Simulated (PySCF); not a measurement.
# CH6F2Si2 (SMILES C[SiH](F)[SiH2]F): B3LYP/6-31G(d) (spherical functions)

Aim: the energy change on altering one bond length of CH6F2Si2 at B3LYP/6-31G* (spherical functions), from 2 runs. 

The calculation is run with PySCF 2.14.0.

2 further runs of the same task are left out: 2 set aside as unsound or not needed.

**1. The structure to begin with**

CH6F2Si2 has 11 atoms, charge 0, and is taken as a singlet. SMILES: `C[SiH](F)[SiH2]F`. The coordinates come from a PBE0-D4/def2-TZVP relaxation. This is one conformer, not always the lowest.

Bond lengths: C1–Si2 1.858 Å, Si2–F3 1.611 Å, Si2–Si4 2.356 Å, Si4–F5 1.611 Å, C1–H6 1.092 Å, C1–H7 1.093 Å, C1–H8 1.094 Å, Si2–H9 1.488 Å, Si4–H10 1.486 Å, Si4–H11 1.488 Å. Some angles: C1–Si2–F3 109.4°, C1–Si2–Si4 112.1°, F3–Si2–Si4 106.9°, Si2–Si4–F5 107.7°, C1–Si2–H9 110.5°, F3–Si2–H9 107.1°, Si4–Si2–H9 110.7°, Si2–C1–H6 111.3°, Si2–C1–H7 110.9°, Si2–C1–H8 109.7°.

**2. The energy at B3LYP/6-31G(d) (spherical functions)**

Contents of input.py:

```python
from pyscf import gto, dft

mol = gto.M(
    atom='''
C     -2.215326    -1.586047     1.818483
Si     0.882124     0.006803     1.377610
F      3.126552    -1.973441     1.931678
Si     1.436192     1.458113    -2.793960
F     -0.863794     3.347461    -3.429097
H     -2.420928    -3.193070     0.539706
H     -2.428298    -2.259357     3.758476
H     -3.746193    -0.253223     1.426176
H      1.173331     2.118950     3.211401
H      3.835010     2.875218    -3.149229
H      1.344540    -0.649121    -4.652695
''',
    charge=0,
    unit='bohr',
    spin=0,
    max_memory=1860,
    verbose=3,
    basis='6-31g*',
)

calc0 = dft.RKS(mol, xc='b3lyp')
calc0.grids.level = 5
calc0.conv_tol = 1e-10
calc0.kernel()
if not calc0.converged:
    calc0 = calc0.newton().run(calc0.mo_coeff, calc0.mo_occ)

e_tot = calc0.e_tot
print('Final energy', e_tot)
```

Launch:

```
$ OMP_NUM_THREADS=1 python input.py
```

Log:

```text
converged SCF energy = -820.499186461771
Final energy -820.4991864617709
```

Wall time 28 s (1 thread of Intel Xeon Platinum 8259CL at 2.50GHz (Skylake/Cascade Lake), shared host); peak memory 0.47 GiB.

**3. The distorted shape, same level**

Contents of mol.xyz:

```xyz
11

C     -2.187795    -1.439205     1.112696
Si    -0.548695    -0.596305     0.879396
F      0.639005    -1.644205     1.172596
Si    -0.255495     0.171695    -1.328104
F     -1.472595     1.171495    -1.664204
H     -2.296595    -2.289605     0.435996
H     -2.300495    -1.795505     2.139296
H     -2.997895    -0.733905     0.905096
H     -0.394595     0.521395     1.849796
H      2.029400     1.521500    -1.666500
H     -0.303995    -0.943405    -2.311704
```

Contents of calc.py:

```python
from pyscf import gto, dft

mol = gto.Mole()
mol.atom = 'mol.xyz'
mol.spin = 0
mol.verbose = 3
mol.max_memory = 1860
mol.basis = '6-31g*'
mol.build()

mf = dft.RKS(mol, xc='b3lyp')
mf.conv_tol = 1e-10
mf.grids.level = 5
mf.kernel()
if not mf.converged:
    mf = mf.newton().run(mf.mo_coeff, mf.mo_occ)

e_final = mf.e_tot
print('E(%s) = %.9f' % ('B3LYP', e_final))
```

Launch:

```
$ OMP_NUM_THREADS=1 python calc.py
```

Log:

```text
converged SCF energy = -820.382854854461
E(B3LYP) = -820.382854854
```

Wall time 29 s (1 thread of Intel Xeon Platinum 8259CL at 2.50GHz (Skylake/Cascade Lake), shared host); peak memory 0.47 GiB.

**4. Results**

Level: B3LYP/6-31G* (spherical functions).

| quantity | value |
| --- | --- |
| first shape: total energy | -820.49919 Eh |
| first shape: dipole moment | 0.96 D |
| first shape: HOMO energy | -7.69 eV |
| first shape: LUMO energy | -0.79 eV |
| first shape: HOMO–LUMO gap | 6.90 eV |
| distorted shape: total energy | -820.38285 Eh |
| distorted shape: dipole moment | 3.20 D |
| distorted shape: HOMO energy | -6.70 eV |
| distorted shape: LUMO energy | -2.69 eV |
| distorted shape: HOMO–LUMO gap | 4.01 eV |
| energy change with the Si4–H10 bond stretched from 1.486 to 2.675 Å | 3.166 eV |

With the Si4–H10 bond stretched from 1.486 to 2.675 Å the energy rises by 3.17 eV (73 kcal/mol). The first shape isn't relaxed at this level, so the change isn't measured from a minimum. A restricted reference can't describe the breaking bond well at this length. Mulliken charges (first shape) run from -0.69 on C1 to +0.67 on Si2; they depend strongly on the basis.
